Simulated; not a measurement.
# Ta4Ga: the cost of one run

Method: DFT PBE, scalar-relativistic, plane waves, PAW.

## (1) The starting structure

The structure is cubic, space group I-43m (No. 217). The conventional cell has a = 6.039 Å, b = 6.039 Å, c = 6.039 Å, α = 90.00°, β = 90.00°, γ = 90.00°. Ta (site symmetry 3m) is surrounded by 1 Ga at 1.80 Å. Ga (site symmetry -43m) is surrounded by 4 Ta at 1.80 Å.

As a file:

```xyz
5
Lattice="-3.0196 3.0196 3.0196 3.0196 -3.0196 3.0196 3.0196 3.0196 -3.0196" Properties=species:S:1:pos:R:3 pbc="T T T"
Ta    1.0387    1.0387    1.0387
Ta   -1.9808    1.9808    1.9808
Ta    1.9808    1.9808   -1.9808
Ta    1.9808   -1.9808    1.9808
Ga    0.0000    0.0000    0.0000
```

A structure generator made this guess: species swapped into a database cell of SiF4 (I-43m, No. 217), with Ga on the Si sites and Ta on the F sites. Lengths come from tabulated atomic sizes and are only a guess.

## (2) The guess as it stands, on a coarse mesh

Input file input.yaml:

```yaml
crystal:
  lattice:
    - [-3.01956375, 3.01956375, 3.01956375]
    - [3.01956375, -3.01956375, 3.01956375]
    - [3.01956375, 3.01956375, -3.01956375]
  atoms:
    - { symbol: Ta, position: [0.34400001, 0.34400001, 0.34400001] }
    - { symbol: Ta, position: [0.65599999, 0.0, 0.0] }
    - { symbol: Ta, position: [0.0, 0.0, 0.65599999] }
    - { symbol: Ta, position: [0.0, 0.65599999, 0.0] }
    - { symbol: Ga, position: [0.0, 0.0, 0.0] }
basis:
  ecutwfc: 420
kpoints:
  mp_grid: { grid: [4, 4, 4] }
hamiltonian:
  xc: pbe
scf:
  occupations: { method: gaussian, width: 0.1 }
  lower_state_search: "off"
output:
  forces: true
  stress: true
  eigenvalues: true
```

The run is started by

```sh
dft run input.yaml --threads 1 --pin off --max-ram 2560MiB --backend cpu --events-out ev --progress --plain --runs-dir out
```

**Question.** How long does this run take on 1 thread of Intel Xeon 6975P-C (Granite Rapids), shared host, and how much memory does it need?

About 1.5 s, with a peak of 0.35 GiB.
